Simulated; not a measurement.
# Sn2W: a trial structure relaxed, part 2 of 2

Where does Sn2W go from the start given, random cell with space group P4_2/mcm (No. 132)?

DFT PBE, scalar-relativistic, plane waves, PAW. The steps go on from the part before.

### 3 The relaxation

Input file input.yaml:

```yaml
crystal:
  lattice:
    - [5.8344517152, 0.0, 0.0]
    - [0.0, 5.8344517152, 0.0]
    - [0.0, 0.0, 4.9987023895]
  atoms:
    - { symbol: Sn, position: [0.303164865, 0.303164865, 0.0] }
    - { symbol: Sn, position: [0.696835135, 0.696835135, 0.0] }
    - { symbol: Sn, position: [0.696835135, 0.303164865, 0.5] }
    - { symbol: Sn, position: [0.303164865, 0.696835135, 0.5] }
    - { symbol: W, position: [0.0, 0.0, 0.25] }
    - { symbol: W, position: [0.0, 0.0, 0.75] }
basis:
  ecutwfc: 420
kpoints:
  mp_grid: { grid: [6, 6, 8] }
hamiltonian:
  xc: pbe
scf:
  occupations: { method: gaussian, width: 0.1 }
output:
  forces: true
  stress: true
  eigenvalues: true
relax:
  adjacent_minimum: "off"
  f_tol: 0.01
  max_steps: 80
  cell: { stress_tol: 0.05 }
```

Run with:

```sh
dft run input.yaml --threads 1 --pin off --max-ram 2560MiB --backend cpu --events-out ev --progress --plain --runs-dir out
```

Output:

```text
Warning: RAYON_NUM_THREADS=1 ignored (pool sized by the plan → 1); use --threads N
Engine: dft, x86_64-unknown-linux-gnu
Pseudopotentials: kind: paw
Pseudopotential: Sn, paw, valence charge 14, recommended cutoff 420 eV (normal), Sn.paw
Pseudopotential: W, paw, valence charge 14, recommended cutoff 420 eV (normal), W.paw
Functional definition: PBE
  parameter kappa = 0.804
  parameter beta = 0.06672455060314922
  exchange = pbe_x(kappa = kappa, mu = beta*pi^2/3)
  correlation = pbe_c(beta = beta)
Crystal: 6 atoms, lattice volume = 170.160 Å³
Basis set: ecut = 420 eV, 3317 PW (Γ), exchange–correlation on 80×80×72 points (8 copies of the dense FFT grid, shifted against one another)
Bands: 51, of which v1, the nominal top of the filled ones, is band 42 counted from 1 (41 counted from 0)
Symmetry: 16 space group operations
Space group: P42/mcm (ITA 132), of the structure as read, at distance tolerance 5.5e-5 Å
k-points: 50 of 288
Non-local potential: Sn, projectors of the file, l = 0: 2, l = 1: 2, l = 2: 2, l = 3: 2
Non-local potential: W, projectors of the file, l = 0: 3, l = 1: 2, l = 2: 2, l = 3: 1
PAW form: soft (Blöchl's): semilocal exchange-correlation on the pseudo side does not see the compensation charge
PAW one-centre angular grid: Sn, 590 points (default); XC on 64 Gauss nodes
PAW one-centre angular grid: W, 590 points (default); XC on 64 Gauss nodes
Initial density: superposition of atomic densities (neutral atoms: chi_scale 0, normalization atom), corrected by the library's trained network
Initial wavefunctions: pseudopotential atomic-orbital guess
Functional: x = pbe(κ = 0.804, μ = 0.2195149727645171), c = pbe(β = 0.06672455060314922)
SCF iter   1: F=—  HF=-44860.299627 eV  |F-HF|=—  |Δ(HF+E_count)|=         —  Δρ=4.16e-3  dr2=3.73e-2  ethr=1.77e-3  ⟨swp⟩=7.0  Hψ=9661  notcnv=0
preconditioner: auto → Kerker (q_TF=auto, 2.425 Å⁻¹)  [metal: Δε(μ)=0.007 eV  Ē_g=15.804 eV  σ=0.100 eV  W_gap=0.04  n_scr=38 (ndim 8)  ℏωp=23.5 eV  f_vac=0.000  D(μ)=8.12/eV (n_scr^D=72)]
SCF iter   2: F=—  HF=-44860.300206 eV  |F-HF|=—  |Δ(HF+E_count)|=   5.79e-4  Δρ=2.34e-3  dr2=1.17e-2  ethr=4.44e-5  ⟨swp⟩=1.6  Hψ=3019  notcnv=0  defer=1
SCF iter   3: F=—  HF=-44860.300677 eV  |F-HF|=—  |Δ(HF+E_count)|=   4.71e-4  Δρ=4.28e-4  dr2=5.12e-4  ethr=1.39e-5  ⟨swp⟩=2.0  Hψ=2824  notcnv=0  defer=1
SCF iter   4: F=—  HF=-44860.300727 eV  |F-HF|=—  |Δ(HF+E_count)|=   5.03e-5  Δρ=1.31e-4  dr2=2.49e-5  ethr=6.10e-7  ⟨swp⟩=2.0  Hψ=3170  notcnv=0  defer=1
SCF iter   5: F=—  HF=-44860.300694 eV  |F-HF|=—  |Δ(HF+E_count)|=   3.34e-5  Δρ=3.63e-5  dr2=1.92e-6  ethr=2.96e-8  ⟨swp⟩=2.0  Hψ=4169  notcnv=0  defer=1
SCF iter   6: F=—  HF=-44860.300695 eV  |F-HF|=—  |Δ(HF+E_count)|=   7.58e-7  Δρ=1.00e-5  dr2=2.09e-7  ethr=2.28e-9  ⟨swp⟩=2.0  Hψ=4179  notcnv=0  defer=1
SCF iter   7: F=-44860.300695 eV  HF=-44860.300695 eV  |F-HF|=1.64e-9  |Δ(HF+E_count)|=   1.17e-7  Δρ=2.60e-6  dr2=1.89e-8  ethr=1.19e-10  ⟨swp⟩=10.0  Hψ=10027  notcnv=0
SCF 1 converged in 7 iterations: F = -44860.300695 eV  dr2 = 1.89e-8
relax step   1: F+E_penalty+E_count = -44860.30069467 eV  Δ(F+E_penalty+E_count) = +0.000e0 eV  max|allowed force component| = 7.375e-2 eV/Å  Δτ_max = 0.0000 Å  P = -0.512 GPa  Ω = 170.160 Å³  (7 SCF iters, dr2 threshold 1.00e-7 eV, accepted)
Crystal: 6 atoms, lattice volume = 167.350 Å³
Basis set: ecut = 420 eV, 3269 PW (Γ), exchange–correlation on 80×80×72 points (8 copies of the dense FFT grid, shifted against one another)
Initial density: handed on by an earlier stage of this run
Initial wavefunctions: those handed on with the density
iter 1 solved again at ethr=1.04e-5 eV; its pass at ethr=3.10e-3 eV (dr2=8.70e-3 eV) is discarded
SCF iter   1: F=—  HF=-44860.308878 eV  |F-HF|=—  |Δ(HF+E_count)|=         —  Δρ=1.59e-3  dr2=8.62e-3  ethr=1.04e-5  ⟨swp⟩=1.2  Hψ=12626  notcnv=0
preconditioner: auto → Kerker (q_TF=auto, 2.432 Å⁻¹)  [metal: Δε(μ)=0.018 eV  Ē_g=15.830 eV  σ=0.100 eV  W_gap=0.10  n_scr=38 (ndim 8)  ℏωp=23.7 eV  f_vac=0.000  D(μ)=8.05/eV (n_scr^D=72)]
SCF iter   2: F=—  HF=-44860.307988 eV  |F-HF|=—  |Δ(HF+E_count)|=   8.91e-4  Δρ=8.31e-4  dr2=2.69e-3  ethr=1.03e-5  ⟨swp⟩=1.0  Hψ=2550  notcnv=0
SCF iter   3: F=—  HF=-44860.307676 eV  |F-HF|=—  |Δ(HF+E_count)|=   3.11e-4  Δρ=1.43e-4  dr2=8.43e-5  ethr=3.21e-6  ⟨swp⟩=2.0  Hψ=2775  notcnv=0
SCF iter   4: F=—  HF=-44860.307625 eV  |F-HF|=—  |Δ(HF+E_count)|=   5.18e-5  Δρ=5.15e-5  dr2=8.55e-6  ethr=1.00e-7  ⟨swp⟩=2.0  Hψ=3167  notcnv=0
SCF iter   5: F=—  HF=-44860.307623 eV  |F-HF|=—  |Δ(HF+E_count)|=   1.20e-6  Δρ=1.72e-5  dr2=1.10e-6  ethr=1.02e-8  ⟨swp⟩=2.2  Hψ=3991  notcnv=0
SCF iter   6: F=-44860.307623 eV  HF=-44860.307623 eV  |F-HF|=1.35e-8  |Δ(HF+E_count)|=   4.01e-8  Δρ=5.54e-6  dr2=1.07e-7  ethr=7.14e-10  ⟨swp⟩=7.4  Hψ=10324  notcnv=0
SCF 2 converged in 6 iterations: F = -44860.307623 eV  dr2 = 1.07e-7
relax step   2: F+E_penalty+E_count = -44860.30762330 eV  Δ(F+E_penalty+E_count) = -6.929e-3 eV  max|allowed force component| = 3.173e-2 eV/Å  Δτ_max = 0.0213 Å  P = +0.337 GPa  Ω = 167.350 Å³  energy of the carried Pulay correction = +6.489e-4 eV  (6 SCF iters, dr2 threshold 6.00e-7 eV, accepted)
Crystal: 6 atoms, lattice volume = 168.511 Å³
Basis set: ecut = 420 eV, 3301 PW (Γ), exchange–correlation on 80×80×72 points (8 copies of the dense FFT grid, shifted against one another)
iter 1 solved again at ethr=6.88e-7 eV; its pass at ethr=3.10e-3 eV (dr2=5.78e-4 eV) is discarded
SCF iter   1: F=—  HF=-44860.309547 eV  |F-HF|=—  |Δ(HF+E_count)|=         —  Δρ=4.83e-4  dr2=5.89e-4  ethr=6.88e-7  ⟨swp⟩=3.0  Hψ=12064  notcnv=0
preconditioner: auto → Kerker (q_TF=auto, 2.429 Å⁻¹)  [metal: Δε(μ)=0.002 eV  Ē_g=15.804 eV  σ=0.100 eV  W_gap=0.01  n_scr=38 (ndim 8)  ℏωp=23.6 eV  f_vac=0.000  D(μ)=7.97/eV (n_scr^D=72)]
SCF iter   2: F=—  HF=-44860.309440 eV  |F-HF|=—  |Δ(HF+E_count)|=   1.08e-4  Δρ=2.60e-4  dr2=1.97e-4  ethr=6.88e-7  ⟨swp⟩=1.0  Hψ=2550  notcnv=0
SCF iter   3: F=—  HF=-44860.309416 eV  |F-HF|=—  |Δ(HF+E_count)|=   2.32e-5  Δρ=4.71e-5  dr2=8.98e-6  ethr=2.34e-7  ⟨swp⟩=2.0  Hψ=2797  notcnv=0
SCF iter   4: F=—  HF=-44860.309416 eV  |F-HF|=—  |Δ(HF+E_count)|=   6.48e-7  Δρ=1.55e-5  dr2=7.90e-7  ethr=1.07e-8  ⟨swp⟩=2.0  Hψ=3210  notcnv=0
iter 5 did not close the SCF: its close was put off for the readings that it lacked (scf_convergence_deferred on its scf_iter line)
SCF iter   5: F=-44860.309416 eV  HF=-44860.309416 eV  |F-HF|=2.82e-8  |Δ(HF+E_count)|=   7.10e-8  Δρ=5.38e-6  dr2=1.01e-7  ethr=9.40e-10  ⟨swp⟩=2.2  Hψ=4016  notcnv=0
SCF iter   6: F=-44860.309416 eV  HF=-44860.309416 eV  |F-HF|=2.35e-9  |Δ(HF+E_count)|=  6.77e-10  Δρ=1.75e-6  dr2=1.16e-8  ethr=1.20e-10  ⟨swp⟩=2.6  Hψ=7986  notcnv=0
SCF 3 converged in 6 iterations: F = -44860.309416 eV  dr2 = 1.16e-8
relax step   3: F+E_penalty+E_count = -44860.30941561 eV  Δ(F+E_penalty+E_count) = -1.792e-3 eV  max|allowed force component| = 5.250e-3 eV/Å  Δτ_max = 0.0068 Å  P = -0.041 GPa  Ω = 168.511 Å³  energy of the carried Pulay correction = +3.796e-4 eV  (6 SCF iters, dr2 threshold 6.00e-7 eV, accepted)
Crystal: 6 atoms, lattice volume = 168.446 Å³
iter 1 solved again at ethr=1.08e-7 eV; its pass at ethr=3.10e-3 eV (dr2=9.08e-5 eV) is discarded
SCF iter   1: F=—  HF=-44860.309518 eV  |F-HF|=—  |Δ(HF+E_count)|=         —  Δρ=1.16e-4  dr2=9.00e-5  ethr=1.08e-7  ⟨swp⟩=2.0  Hψ=11146  notcnv=0
preconditioner: auto → Kerker (q_TF=auto, 2.430 Å⁻¹)  [metal: Δε(μ)=0.003 eV  Ē_g=15.807 eV  σ=0.100 eV  W_gap=0.02  n_scr=38 (ndim 8)  ℏωp=23.6 eV  f_vac=0.000  D(μ)=7.94/eV (n_scr^D=72)]
SCF iter   2: F=—  HF=-44860.309479 eV  |F-HF|=—  |Δ(HF+E_count)|=   3.90e-5  Δρ=6.19e-5  dr2=2.54e-5  ethr=1.07e-7  ⟨swp⟩=1.0  Hψ=2550  notcnv=0
SCF iter   3: F=—  HF=-44860.309465 eV  |F-HF|=—  |Δ(HF+E_count)|=   1.33e-5  Δρ=1.01e-5  dr2=2.62e-7  ethr=3.03e-8  ⟨swp⟩=2.0  Hψ=2687  notcnv=0
SCF iter   4: F=—  HF=-44860.309466 eV  |F-HF|=—  |Δ(HF+E_count)|=   9.29e-7  Δρ=3.07e-6  dr2=1.67e-8  ethr=3.11e-10  ⟨swp⟩=3.0  Hψ=4716  notcnv=0
iter 5 did not close the SCF: its close was put off for the readings that it lacked (scf_convergence_deferred on its scf_iter line)
SCF iter   5: F=-44860.309466 eV  HF=-44860.309466 eV  |F-HF|=4.07e-10  |Δ(HF+E_count)|=  8.59e-10  Δρ=9.63e-7  dr2=2.20e-9  ethr=1.99e-11  ⟨swp⟩=2.0  Hψ=4090  notcnv=0
SCF iter   6: F=-44860.309466 eV  HF=-44860.309466 eV  |F-HF|=3.64e-11  |Δ(HF+E_count)|=  8.08e-10  Δρ=3.05e-7  dr2=2.75e-10  ethr=2.62e-12  ⟨swp⟩=2.1  Hψ=7554  notcnv=0
SCF 4 converged in 6 iterations: F = -44860.309466 eV  dr2 = 2.75e-10
relax step   4: F+E_penalty+E_count = -44860.30946624 eV  Δ(F+E_penalty+E_count) = -5.063e-5 eV  max|allowed force component| = 2.327e-3 eV/Å  Δτ_max = 0.0010 Å  P = +0.025 GPa  Ω = 168.446 Å³  energy of the carried Pulay correction = +3.946e-4 eV  (6 SCF iters, dr2 threshold 2.05e-8 eV, accepted)
Initial wavefunctions: pseudopotential atomic-orbital guess (no wavefunctions were taken with the density)
iter 1 solved again at ethr=1.31e-7 eV; its pass at ethr=3.10e-3 eV (dr2=1.10e-4 eV) is discarded
SCF iter   1: F=—  HF=-44860.309127 eV  |F-HF|=—  |Δ(HF+E_count)|=         —  Δρ=1.62e-5  dr2=6.57e-8  ethr=1.31e-7  ⟨swp⟩=4.8  Hψ=17590  notcnv=0
preconditioner: auto → Kerker (q_TF=auto, 2.430 Å⁻¹)  [metal: Δε(μ)=0.020 eV  Ē_g=15.802 eV  σ=0.100 eV  W_gap=0.11  n_scr=38 (ndim 8)  ℏωp=23.6 eV  f_vac=0.000  D(μ)=7.95/eV (n_scr^D=72)]
SCF iter   2: F=—  HF=-44860.309086 eV  |F-HF|=—  |Δ(HF+E_count)|=   4.04e-5  Δρ=8.46e-6  dr2=1.72e-8  ethr=7.82e-11  ⟨swp⟩=2.3  Hψ=4814  notcnv=0
SCF iter   3: F=—  HF=-44860.309086 eV  |F-HF|=—  |Δ(HF+E_count)|=   2.07e-8  Δρ=1.17e-6  dr2=4.85e-10  ethr=2.04e-11  ⟨swp⟩=2.0  Hψ=4654  notcnv=0
iter 4 did not close the SCF: its close was put off for the readings that it lacked (scf_convergence_deferred on its scf_iter line)
SCF iter   4: F=-44860.309086 eV  HF=-44860.309086 eV  |F-HF|=7.28e-12  |Δ(HF+E_count)|=  4.22e-10  Δρ=1.10e-7  dr2=1.48e-11  ethr=1.00e-12  ⟨swp⟩=2.0  Hψ=3181  notcnv=0
iter 5 did not close the SCF: its close was put off for the readings that it lacked (scf_convergence_deferred on its scf_iter line)
SCF iter   5: F=-44860.309086 eV  HF=-44860.309086 eV  |F-HF|=1.46e-11  |Δ(HF+E_count)|=  2.18e-11  Δρ=2.71e-8  dr2=1.65e-12  ethr=1.00e-12  ⟨swp⟩=1.0  Hψ=2550  notcnv=0
iter 6 did not close the SCF: its close was put off for the readings that it lacked (scf_convergence_deferred on its scf_iter line)
SCF iter   6: F=-44860.309086 eV  HF=-44860.309086 eV  |F-HF|=2.18e-11  |Δ(HF+E_count)|=  7.28e-12  Δρ=9.19e-9  dr2=3.40e-13  ethr=1.00e-12  ⟨swp⟩=1.0  Hψ=2550  notcnv=0
iter 7 did not close the SCF: its close was put off for the readings that it lacked (scf_convergence_deferred on its scf_iter line)
SCF iter   7: F=-44860.309086 eV  HF=-44860.309086 eV  |F-HF|=1.46e-11  |Δ(HF+E_count)|=  1.46e-11  Δρ=3.14e-9  dr2=2.95e-14  ethr=1.00e-12  ⟨swp⟩=1.0  Hψ=2550  notcnv=0
SCF iter   8: F=-44860.309086 eV  HF=-44860.309086 eV  |F-HF|=2.18e-11  |Δ(HF+E_count)|=    0.00e0  Δρ=1.05e-9  dr2=3.49e-15  ethr=1.00e-12  ⟨swp⟩=1.1  Hψ=5341  notcnv=0
SCF 5 converged in 8 iterations: F = -44860.309086 eV  dr2 = 3.49e-15
relax step   5: F+E_penalty+E_count = -44860.30908623 eV  Δ(F+E_penalty+E_count) = +3.800e-4 eV  max|allowed force component| = 2.364e-3 eV/Å  Δτ_max = 0.0000 Å  P = +0.025 GPa  Ω = 168.446 Å³  stress off target by 4.61e-2 GPa  SCF on the basis re-selected at this cell (its energy is not comparable with the rows above)  (8 SCF iters)
basis re-selected at this cell: Δ(F+E_penalty+E_count) = +3.800e-4 eV, ΔP = -0.000 GPa vs the last step (what re-selecting the basis moved, of the pressure what is left beyond the Pulay correction that the steps carried, after the strain that the cell walked since its last selection, with what the two solves' SCF thresholds leave and, on support functions, any second-order correction that the steps lacked; it is no measure of the basis error at this ecutwfc). This SCF's stress stands 4.61e-2 GPa from its target on what of the cell is left free (relax.cell.stress_tol is 5.00e-2 GPa) and its largest allowed force component is 2.36e-3 eV/Å (relax.f_tol is 1.00e-2 eV/Å): within both
SCF converged after 8 iterations
Free energy (F): -44860.309086 eV
Harris-Foulkes:  -44860.309086 eV  (|F-HF|=2.18e-11)
Internal energy: -44860.269319 eV  (E = F + TS)
E sigma→0 (E₀):  -44860.289202 eV
Entropy (-TS):   -0.039768 eV (-6.628 meV/atom)
Fermi energy:    10.355556 eV
--- Per-component energies (eV) ---
  E_band       = -828.585232
  E_kinetic    = 1640.056683
  E_local      = -6296.593712  (includes V_loc(G=0)·N_el)
  E_nonlocal   = -121.180065
  E_hartree    = 3236.811491
  E_xc         = -2057.717624
  E_vxc        = -853.289191  (∫ρ·V_xc dr)
  E_paw        = -33670.993085  (= ΣΔE_a)
  E_vpaw       = -1671.201803  (= ΣTr[D̂ρ^β])
  E_aug_tail   = -0.000123  (compensation charges beyond the density's cutoff)
  E_ewald      = -7590.652884
  E_smearing   = -0.039768  (= −TS)
  E_closure    = 0.000000  (closes the sum)
  Σ components = -44860.309086   (vs F -44860.309086, Δ=0.00e0)
--- Forces (eV/Å), atoms counted from 1 ---
  atom   1  Sn     0.00236401     0.00236401     0.00000000
  atom   2  Sn    -0.00236401    -0.00236401     0.00000000
  atom   3  Sn    -0.00236401     0.00236401     0.00000000
  atom   4  Sn     0.00236401    -0.00236401     0.00000000
  atom   5  W      0.00000000     0.00000000    -0.00000000
  atom   6  W      0.00000000     0.00000000     0.00000000
  max |Σ_I F_I| component: 4.34e-18 eV/Å
--- Stress (GPa, compression-positive) ---
        0.046064       0.000000       0.000000
        0.000000       0.046064       0.000000
        0.000000       0.000000      -0.018405
  P = ⅓ Tr σ = 0.0246 GPa (0.246 kbar)
--- Band table (eV; the first three rows and the last of 50) ---
  k-point 0: bands = ["-63.3410", "-63.1484", "-28.6101", "-27.6746", "-27.6746", "-27.4185", "-27.4185", "-26.5523", "-11.0161", "-11.0125", "-10.9851", "-10.9755", "-10.9703", "-10.9703", "-10.9667", "-10.9667", "-10.9282", "-10.9186", "-10.9186", "-10.9111", "-10.8931", "-10.8773", "-10.8746", "-10.8445", "-10.8445", "-10.8419", "-10.8199", "-10.8199", "0.5305", "3.9555", "3.9555", "4.6953", "4.9448", "6.9904", "7.3030", "7.3329", "7.5480", "7.5480", "9.0073", "10.2890", "10.7910", "10.7910", "11.0269", "11.5311", "11.5311", "11.7396", "12.4618", "12.5541", "13.0189", "13.9715", "13.9715"]
  k-point 1: bands = ["-63.3337", "-63.1558", "-28.5393", "-27.6651", "-27.6651", "-27.4284", "-27.4284", "-26.6397", "-11.0118", "-11.0113", "-10.9906", "-10.9689", "-10.9689", "-10.9664", "-10.9652", "-10.9652", "-10.9262", "-10.9203", "-10.9203", "-10.9132", "-10.8964", "-10.8793", "-10.8752", "-10.8456", "-10.8456", "-10.8448", "-10.8198", "-10.8198", "0.6296", "3.9897", "3.9897", "4.3726", "5.1610", "7.0842", "7.3011", "7.4647", "7.6652", "7.6652", "9.3481", "10.1169", "10.6459", "10.6459", "10.6948", "11.2396", "11.2396", "11.6739", "11.7919", "13.0456", "13.3251", "13.7845", "13.7845"]
  k-point 2: bands = ["-63.3131", "-63.1769", "-28.3350", "-27.6380", "-27.6380", "-27.4567", "-27.4567", "-26.8839", "-11.0081", "-10.9994", "-10.9952", "-10.9657", "-10.9657", "-10.9601", "-10.9601", "-10.9536", "-10.9253", "-10.9253", "-10.9213", "-10.9186", "-10.9056", "-10.8827", "-10.8769", "-10.8536", "-10.8484", "-10.8484", "-10.8197", "-10.8197", "0.9220", "3.6324", "4.0763", "4.0763", "5.7445", "7.3625", "7.3646", "7.9817", "8.0030", "8.0030", "9.4619", "9.6868", "9.9694", "10.1764", "10.1764", "10.7880", "10.7880", "11.5643", "11.9440", "12.9783", "13.5443", "13.5443", "13.5653"]
  k-point 49: bands = ["-63.2453", "-63.2453", "-27.6374", "-27.6374", "-27.5534", "-27.5534", "-27.5432", "-27.5432", "-10.9926", "-10.9926", "-10.9648", "-10.9648", "-10.9632", "-10.9632", "-10.9546", "-10.9546", "-10.9437", "-10.9437", "-10.9277", "-10.9277", "-10.8857", "-10.8857", "-10.8745", "-10.8745", "-10.8496", "-10.8496", "-10.8191", "-10.8191", "2.7338", "2.7338", "3.6125", "3.6125", "6.0639", "6.0639", "6.9647", "6.9647", "9.5629", "9.5629", "9.6968", "9.6968", "9.9162", "9.9162", "10.2579", "10.2579", "10.3359", "10.3359", "13.5945", "13.5945", "14.6879", "14.6879", "15.0273"]
--- Relaxed structure (4 steps of the walk, 4 accepted, 1 SCFs on fresh bases) ---
  F+E_penalty+E_count = -44860.30908623 eV   max|allowed force component| = 2.364e-3 eV/Å   (the final SCF, on the basis selected at the relaxed cell)
  cell:  # Å, volume = 168.4457 Å³
    - [5.827510462589568, -1.0138913387895658e-34, 0.0]
    - [-5.069456693947829e-34, 5.827510462589568, 0.0]
    - [0.0, 0.0, 4.960137805233406]
  atoms:
    - { symbol: Sn, position: [0.3047894719789412, 0.3047894719789412, -2.0066978078325246e-37] }
    - { symbol: Sn, position: [0.6952105280210588, 0.6952105280210588, -2.0066978078325246e-37] }
    - { symbol: Sn, position: [0.6952105280210588, 0.3047894719789412, 0.49999999999999994] }
    - { symbol: Sn, position: [0.3047894719789412, 0.6952105280210588, 0.49999999999999994] }
    - { symbol: W, position: [7.742816759034696e-20, 2.7874140332524935e-20, 0.24999999999999997] }
    - { symbol: W, position: [7.742816759034696e-20, 2.7874140332524995e-20, 0.7499999999999999] }
```

It took 69 s on 1 thread of AMD EPYC 9B14 (Zen 4), shared host; peak memory 0.68 GiB.

Step by step:

| step | E - E(step 1) (eV/cell) | largest force component (eV/Å) | pressure (GPa) | volume (Å³) |
| --- | --- | --- | --- | --- |
| 1 | 0.0000 | 0.0737 | -0.51 | 170.16 |
| 2 | -0.0069 | 0.0317 | 0.34 | 167.35 |
| 3 | -0.0087 | 0.0053 | -0.04 | 168.51 |
| 4 | -0.0088 | 0.0023 | 0.02 | 168.45 |
| 5 | -0.0084 | 0.0024 | 0.02 | 168.45 |

Step 1 is the start. Step 5 repeats the geometry before it on a plane-wave basis chosen anew for that cell, so its energy need not be comparable with the rows above.

|  | before | after | change |
| --- | --- | --- | --- |
| a (Å) | 5.834 | 5.828 | -0.1 % |
| b (Å) | 5.834 | 5.828 | -0.1 % |
| c (Å) | 4.999 | 4.960 | -0.8 % |
| volume (Å³/atom) | 28.36 | 28.07 | -1.0 % |
| shortest distance (Å) | 2.499 | 2.480 | -0.8 % |
| space group (0.01 Å) | P4_2/mcm | P4_2/mcm | same |

The run keeps the 16 symmetry operations of the start, so it could not have lowered the symmetry.

### 4 Variant: mixing.algorithm broyden, mixing.beta 0.1, ecutwfc left out

Changes to input.yaml since step 3:

```diff
@@ -12,4 +12,2 @@
     - { symbol: W, position: [0.0, 0.0, 0.75] }
-basis:
-  ecutwfc: 420
 kpoints:
@@ -20,6 +18,7 @@
   occupations: { method: gaussian, width: 0.1 }
+  mixing: { algorithm: broyden, beta: 0.1 }
 output:
   forces: true
+  eigenvalues: true
   stress: true
-  eigenvalues: true
 relax:
```

Run with:

```sh
dft run input.yaml --threads 1 --pin off --max-ram 2560MiB --backend cpu --events-out ev --progress --plain --runs-dir out
```

Output, cut to the lines that bear on the results:

```text
Warning: RAYON_NUM_THREADS=1 ignored (pool sized by the plan → 1); use --threads N
[...]
[... 4 set-up lines as earlier in the session ...]
[...]
Crystal: 6 atoms, lattice volume = 170.160 Å³
Basis set: ecut = 420 eV, 3317 PW (Γ), exchange–correlation on 80×80×72 points (8 copies of the dense FFT grid, shifted against one another)
Bands: 51, of which v1, the nominal top of the filled ones, is band 42 counted from 1 (41 counted from 0)
[... 2 set-up lines as earlier in the session ...]
k-points: 50 of 288
[...]
SCF iter   1: F=—  HF=-44860.299583 eV  |F-HF|=—  |Δ(HF+E_count)|=         —  Δρ=4.16e-3  dr2=3.73e-2  ethr=1.77e-3  ⟨swp⟩=7.0  Hψ=9667  notcnv=0
[...]
        0.000000       0.000000      -0.018163
  P = ⅓ Tr σ = 0.0249 GPa (0.249 kbar)
--- Band table (eV; the first three rows and the last of 50) ---
[...]
--- Relaxed structure (4 steps of the walk, 4 accepted, 1 SCFs on fresh bases) ---
  F+E_penalty+E_count = -44860.30908557 eV   max|allowed force component| = 2.426e-3 eV/Å   (the final SCF, on the basis selected at the relaxed cell)
  cell:  # Å, volume = 168.4454 Å³
    - [5.827507691416801, 1.0138913387895658e-34, 0.0]
    - [-1.5208370081843487e-34, 5.827507691416801, 0.0]
    - [0.0, 0.0, 4.960133931119361]
  atoms:
    - { symbol: Sn, position: [0.3047885814720685, 0.3047885814720685, 0.0] }
    - { symbol: Sn, position: [0.6952114185279314, 0.6952114185279314, 0.0] }
    - { symbol: Sn, position: [0.6952114185279314, 0.3047885814720685, 0.49999999999999994] }
    - { symbol: Sn, position: [0.3047885814720685, 0.6952114185279314, 0.49999999999999994] }
    - { symbol: W, position: [1.5175920847708005e-19, 2.4777013628911056e-20, 0.24999999999999997] }
    - { symbol: W, position: [1.5175920847708005e-19, 2.4777013628911056e-20, 0.7499999999999999] }
```

Wall time 80 s (1 thread of AMD EPYC 9B14 (Zen 4), shared host); peak memory 0.68 GiB.

| run | ending | energy change | pressure (GPa) | gap (eV) | force (eV/Å) | cycles | time |
| --- | --- | --- | --- | --- | --- | --- | --- |
| step 3 | converged | 0 | 0.0 | 0.00 | 0.00 | - | 69 s |
| variant | converged | 0.0 meV/atom | 0.0 | 0.00 | 0.00 | - | 80 s |

The changed mixing doesn't alter the result here (within 0.5 meV/atom).

### 5 Results

The summary covers parts 1 to 2. Changes of volume or cell count from the first structure of part 1.

Formation energies count from the elements, computed with the same settings in runs not shown here.

```
                          quantity                                                                      value
                              cell  a = 5.828 Å, b = 5.828 Å, c = 4.960 Å, α = 90.00°, β = 90.00°, γ = 90.00°
                       space group                                                         P4_2/mcm (No. 132)
                            volume                                                              28.07 Å³/atom
                   gap on the mesh                                                               none (metal)
formation energy from the elements                                                             +1.035 eV/atom
```

What this shows: The space group stayed P4_2/mcm, and from the first guess the volume went from 25.60 to 28.07 Å³/atom. The formation energy of +1.04 eV/atom is positive, so the elements lie lower than this structure; another structure of the compound can lie lower. The runs treat W without spin-orbit coupling.
